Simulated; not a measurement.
What does this script print? It uses the Python package of the program (0.2.0).

`c2h4f2si.py`:
```python
import itertools
import warnings

import dft as az
from ase.data import atomic_numbers, covalent_radii
import numpy as np

warnings.simplefilter("ignore", az.DeckWarning)

system = (
    az.Crystal.molecule()
    .atom("C", (0.8535, -0.8052, -1.1139))
    .atom("C", (-0.2479, -0.5703, -0.3148))
    .atom("Si", (-0.4775, 0.7487, 0.9348))
    .atom("F", (0.513, 2.0216, 0.5096))
    .atom("F", (-1.9892, 1.1569, 0.9679))
    .atom("H", (1.68, -0.0986, -1.1108))
    .atom("H", (0.8342, -1.5738, -1.8397))
    .atom("H", (-1.0614, -1.2129, -0.3803))
    .atom("H", (-0.0161, 0.2874, 2.33))
)

model = (
    system.calculation()
    .basis(gaussian="cc-pVDZ")
    .functional("cam_b3lyp")
)
symbols = [site.symbol for site in system.cartesian_sites]
start = np.array([site.position_ang for site in system.cartesian_sites], dtype=float)
summary = model.relax(force_tolerance=0.01, max_steps=100).run().report
end = np.array(summary["positions_ang"])

print(f"E = {summary['free_energy_ev']:.6f} eV = {summary['free_energy_ev'] / 27.211386246:.7f} Ha")
print("converged:", summary["converged"], " doubts:", summary["published_state_doubts"] or "none")

radius = [covalent_radii[atomic_numbers[s]] for s in symbols]
span = lambda where, i, j: np.linalg.norm(where[i] - where[j])
bonded = [(i, j) for i, j in itertools.combinations(range(len(symbols)), 2) if min(span(start, i, j), span(end, i, j)) < 1.2 * (radius[i] + radius[j])]
print("pair        before    after (A)")
for i, j in bonded:
    print(f"{symbols[i]}{i}-{symbols[j]}{j}".ljust(10), f"{span(start, i, j):8.4f} {span(end, i, j):8.4f}")
for first, second in list(itertools.combinations(bonded, 2)):
    shared = set(first) & set(second)
    if shared and symbols[(j := shared.pop())] != "H":
        i, k = sorted((set(first) | set(second)) - {j})
        u, v = end[i] - end[j], end[k] - end[j]
        angle = np.degrees(np.arccos(np.clip(u @ v / np.linalg.norm(u) / np.linalg.norm(v), -1, 1)))
        print(f"final angle {symbols[i]}{i}-{symbols[j]}{j}-{symbols[k]}{k}: {angle:.2f} deg")
```

```console
$ python c2h4f2si.py
E = -15450.828367 eV = -567.8074695 Ha
converged: True  doubts: none
pair        before    after (A)
C0-C1        1.3809   1.3359
C0-H5        1.0874   1.0939
C0-H6        1.0573   1.0942
C1-Si2       1.8314   1.8454
C1-H7        1.0388   1.0958
Si2-F3       1.6680   1.6355
Si2-F4       1.5662   1.6344
Si2-H8       1.5402   1.4808
final angle C1-C0-H5: 121.09 deg
final angle C1-C0-H6: 122.11 deg
final angle C0-C1-Si2: 120.61 deg
final angle C0-C1-H7: 119.41 deg
final angle H5-C0-H6: 116.80 deg
final angle Si2-C1-H7: 119.99 deg
final angle C1-Si2-F3: 107.35 deg
final angle C1-Si2-F4: 110.48 deg
final angle C1-Si2-H8: 116.65 deg
final angle F3-Si2-F4: 106.94 deg
final angle F3-Si2-H8: 108.25 deg
final angle F4-Si2-H8: 106.77 deg
```

Reading the output:
- Total energies depend on the basis set; only differences at equal settings carry meaning.
- The end point is the stationary point reached from this start; no frequency run checks that it is a minimum, and the basis set is modest.
- Finished in 36 s on 1 thread of Arm Neoverse V2, with other jobs on the host, peak memory 0.3 GiB.
